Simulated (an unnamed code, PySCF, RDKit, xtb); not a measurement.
# CH9AlGaNO: a search for the lowest isomer, part 3 of 3

Only the formula CH9AlGaNO is given. Aim: find the structure of lowest free energy at 298.15 K, then its properties.

xtb, the unnamed code and PySCF; isolated molecules.

## (16) NMR shieldings (GIAO PBE0/pcSseg-1)

An in-house driver calls PySCF's response routines at GIAO PBE0/pcSseg-1; it has no typed input.

The log of the run:

```text
coarse grid: 51496 points
cycle   1  E = -2339.9369436821  dE = -4.312e-01  |g| = 1.217e+00  |ddm| = 3.318e+00
cycle   2  E = -2339.7358830684  dE =  2.011e-01  |g| = 1.613e+00  |ddm| = 1.587e+00
cycle   3  E = -2340.1103396688  dE = -3.745e-01  |g| = 1.949e-01  |ddm| = 1.136e+00
cycle   4  E = -2340.1166302025  dE = -6.291e-03  |g| = 7.225e-02  |ddm| = 1.645e-01
cycle   5  E = -2340.1173463331  dE = -7.161e-04  |g| = 8.780e-03  |ddm| = 4.716e-02
cycle   6  E = -2340.1173587495  dE = -1.242e-05  |g| = 3.632e-03  |ddm| = 8.617e-03
cycle   7  E = -2340.1173614659  dE = -2.716e-06  |g| = 8.446e-04  |ddm| = 3.010e-03
final grid: 106936 points
cycle   8  E = -2340.1174348537  dE =  9.414e-08  |g| = 1.161e-03  |ddm| = 2.303e-03
cycle   9  E = -2340.1174345119  dE =  3.417e-07  |g| = 1.722e-03  |ddm| = 2.106e-03
cycle  10  E = -2340.1174351441  dE = -6.322e-07  |g| = 5.923e-05  |ddm| = 1.243e-03
cycle  11  E = -2340.1174351448  dE = -6.930e-10  |g| = 1.886e-05  |ddm| = 5.723e-05
converged SCF energy = -2340.1174351448

GIAO shielding tensors (ppm)
atom      isotropic    diamagn.    paramagn.     s11        s22        s33       span
  0 C      194.130     251.334     -57.205    190.886    194.802    196.701      5.815
  1 Al     407.973     795.194    -387.220    362.841    387.020    474.059    111.218
  2 Ga    1465.982    2638.461   -1172.479   1339.442   1411.771   1646.731    307.289
  3 N      233.840     318.621     -84.781    211.749    236.450    253.320     41.570
  4 O      300.929     394.328     -93.399    251.571    289.622    361.595    110.024
  5 H       31.766      30.729       1.037     27.283     30.240     37.774     10.491
  6 H       31.739      27.320       4.419     27.497     28.508     39.211     11.714
  7 H       31.952      29.762       2.189     27.725     28.817     39.313     11.588
  8 H       26.902      29.298      -2.396     23.825     24.536     32.345      8.519
  9 H       30.088      32.282      -2.194     23.877     25.398     40.988     17.111
 10 H       30.298      32.901      -2.602     25.024     25.500     40.371     15.347
 11 H       26.483      28.429      -1.946     20.791     21.297     37.361     16.570
 12 H       26.466      28.400      -1.934     20.698     21.176     37.525     16.827
 13 H       30.368      31.275      -0.907     21.012     24.287     45.806     24.794
```

Isotropic shieldings (absolute, not shifts):

```csv
atoms,shielding (ppm)
C1,194.1
Al2,408.0
Ga3,1466.0
N4,233.8
O5,300.9
H6,31.77
H7,31.74
H8,31.95
H9,26.90
H10,30.09
H11,30.30
H12,26.48
H13,26.47
H14,30.37
```

## (17) The cation at the same geometry (PBE0/def2-SVPD)

File input.yaml:

```yaml
crystal:
  periodic: [false, false, false]
  atoms:
    - {symbol: C, position_ang: [0.105605, -1.599486, -2.873836]}
    - {symbol: Al, position_ang: [0.103099, 0.144700, -1.979910]}
    - {symbol: Ga, position_ang: [-1.782393, 0.719568, 0.195732]}
    - {symbol: "N", position_ang: [0.055084, -0.065514, -0.019787]}
    - {symbol: O, position_ang: [-1.607865, 0.837173, -1.769797]}
    - {symbol: H, position_ang: [-0.646531, -2.288931, -2.450200]}
    - {symbol: H, position_ang: [-0.114583, -1.518095, -3.953113]}
    - {symbol: H, position_ang: [1.085876, -2.103761, -2.800114]}
    - {symbol: H, position_ang: [1.133242, 1.300518, -2.380154]}
    - {symbol: H, position_ang: [0.771677, 0.466309, 0.479163]}
    - {symbol: H, position_ang: [0.128558, -1.029288, 0.313319]}
    - {symbol: H, position_ang: [-2.823395, -0.390721, 0.539913]}
    - {symbol: H, position_ang: [-1.709906, 2.162651, 0.787917]}
    - {symbol: H, position_ang: [-2.126780, 1.397472, -2.355652]}
basis:
  gaussian: {orbitals: def2-SVPD}
magnetization: {spin_polarized: true, initial_magnetization: 1}
hamiltonian: {xc: {name: PBE0}}
total_charge: 1
```

Started as:

```
$ dft run input.yaml --threads 2 --pin off --max-ram 4350MiB --events-out events.jsonl --progress --plain --runs-dir runs
```

The log of the run, shortened:

```text
Warning: RAYON_NUM_THREADS=2 ignored (pool sized by the plan → 2); use --threads N
[... 2 set-up lines as earlier in the session ...]
[...]
1800 factors; their error is unknown
[...]
mean field -63662.89252355 eV, -2339.5681479821 hartree, gradient 5.8e-5 eV, S^2 0.758945; 3 other end points of the search recorded, 0 dependent functions left out
reference -63662.89256819 eV, -2339.5681496227 hartree; 37, 36 occupied and 160, 161 virtual orbitals, 1800 factors
Total energy: -63662.89256819 eV, -2339.5681496227 hartree
```

Wall time 41 s (2 threads of Intel Xeon at 2.50GHz (Skylake/Cascade Lake), shared host); peak memory 0.95 GiB.

Difference from the parent: 9.32 eV.

## (18) The anion at the same geometry (PBE0/def2-SVPD)

Changes to input.yaml since step 17:

```diff
@@ -6,3 +6,3 @@
     - {symbol: Ga, position_ang: [-1.782393, 0.719568, 0.195732]}
-    - {symbol: "N", position_ang: [0.055084, -0.065514, -0.019787]}
+    - {symbol: N, position_ang: [0.055084, -0.065514, -0.019787]}
     - {symbol: O, position_ang: [-1.607865, 0.837173, -1.769797]}
@@ -18,5 +18,11 @@
 basis:
-  gaussian: {orbitals: def2-SVPD}
-magnetization: {spin_polarized: true, initial_magnetization: 1}
-hamiltonian: {xc: {name: PBE0}}
-total_charge: 1
+  gaussian:
+    orbitals: def2-SVPD
+hamiltonian:
+  xc: {name: PBE0}
+magnetization:
+  spin_polarized: true
+  initial_magnetization: 1
+scf:
+  lower_state_search: off
+total_charge: -1
```

Started as:

```
$ dft run input.yaml --threads 2 --pin off --max-ram 4350MiB --events-out events.jsonl --progress --plain --runs-dir runs
```

The log of the run, shortened:

```text
Warning: RAYON_NUM_THREADS=2 ignored (pool sized by the plan → 2); use --threads N
[... 2 set-up lines as earlier in the session ...]
[...]
1800 factors; their error is unknown
[...]
mean field -63671.37601059 eV, -2339.8799103806 hartree, gradient 2.6e-6 eV, S^2 0.750205; 0 other end points of the search recorded, 0 dependent functions left out
reference -63671.37605390 eV, -2339.8799119720 hartree; 38, 37 occupied and 159, 160 virtual orbitals, 1800 factors
Total energy: -63671.37605390 eV, -2339.8799119720 hartree
Checks for a lower state left out: stability, starts, cluster_reference, orbital_swaps, neighbouring_geometries, increment
```

Run time: 43 s. Hardware: 2 threads of Intel Xeon at 2.50GHz (Skylake/Cascade Lake), shared host; peak memory 0.92 GiB.

Parent less the species with the added electron: -0.83 eV. The extra electron isn't bound at this geometry, so the number measures the basis, not the molecule.

## (19) The triplet at the same geometry (PBE0/def2-SVPD)

Changes to input.yaml since step 18:

```diff
@@ -21,8 +21,5 @@
 hamiltonian:
-  xc: {name: PBE0}
+  xc: pbe0
 magnetization:
   spin_polarized: true
-  initial_magnetization: 1
-scf:
-  lower_state_search: off
-total_charge: -1
+  initial_magnetization: 2
```

Started as:

```
$ dft run input.yaml --threads 2 --pin off --max-ram 4350MiB --events-out events.jsonl --progress --plain --runs-dir runs
```

The log of the run, shortened:

```text
Warning: RAYON_NUM_THREADS=2 ignored (pool sized by the plan → 2); use --threads N
[... 2 set-up lines as earlier in the session ...]
[...]
1800 factors; their error is unknown
[...]
mean field -63666.17981048 eV, -2339.6889535485 hartree, gradient 2.1e-6 eV, S^2 2.006696; 8 other end points of the search recorded, 0 dependent functions left out
reference -63666.17986161 eV, -2339.6889554277 hartree; 38, 36 occupied and 159, 161 virtual orbitals, 1800 factors
Total energy: -63666.17986161 eV, -2339.6889554277 hartree
```

It took 1.9 min on 2 threads of Intel Xeon at 2.50GHz (Skylake/Cascade Lake), shared host; peak memory 1.3 GiB.

It lies 6.03 eV above the singlet.

## (20) Outcome

This closing draws on all 3 parts.

| quantity | value |
| --- | --- |
| lowest structure found | [CH3][AlH]1[NH2][GaH2][OH]1 ‡, singlet, C1 |
| next finalist | [CH3][GaH]1[NH2][AlH2][OH]1 ‡, singlet, 1.2 kcal/mol higher in G |
| share at equilibrium, among the finalists | 88.2 % |
| funnel | 184 starts, 119 minima at GFN2-xTB, 20 screening runs, 4 relaxed, 3 ranked |
| harmonic wavenumbers, lowest and highest (r2SCAN-D4/def2-SVP) | 55 and 3913 cm⁻¹ |
| rotational constants, same geometry | 0.1726, 0.04618, 0.04272 cm⁻¹ |
| dipole moment (PBE0/def2-SVPD) | 0.94 D |
| HOMO energy (PBE0/def2-SVPD) | -7.39 eV |
| LUMO energy (PBE0/def2-SVPD) | -0.34 eV |
| HOMO–LUMO gap (PBE0/def2-SVPD) | 7.05 eV |
| lowest excitation (TD-B3LYP/def2-SVPD) | 5.78 eV (f = 0.004) |
| strongest of the states computed, same level | 6.94 eV (f = 0.086) |
| lowest triplet excitation, same level, Tamm-Dancoff | 5.64 eV |
| vertical ionisation energy | 9.32 eV |
| vertical electron affinity | -0.83 eV (unbound: the value depends on the basis) |
| vertical triplet less singlet | +6.03 eV |

**Reading.** The search ends on `[CH3][AlH]1[NH2][GaH2][OH]1` ‡. Its margin of 1.2 kcal/mol is inside the likely error of CCSD(T)/def2-SVP + MP2/def2-TZVPP - MP2/def2-SVP with harmonic terms (about 1.5 kcal/mol), so the order of the first two is not settled. HF/STO-3G, r2SCAN-D4/def2-SVP, r2SCAN-D4/def2-SVP, relaxed, HF/def2-SVP and MP2/def2-SVP already put its bonding pattern lowest among the structures in one piece; GFN2-xTB favours the singlet [CH3][NH]1[AlH2][OH][GaH2]1 ‡. 7 minima inside the window were never screened. The search is not exhaustive (a finite list of starts, one conformer a finalist), so a lower isomer can't be ruled out. Patterns outside the rules of the enumeration were met only by chance.

‡ marks the bonded skeleton alone, with all bonds drawn single: no Lewis structure was assigned that passes a check against the bond lengths.
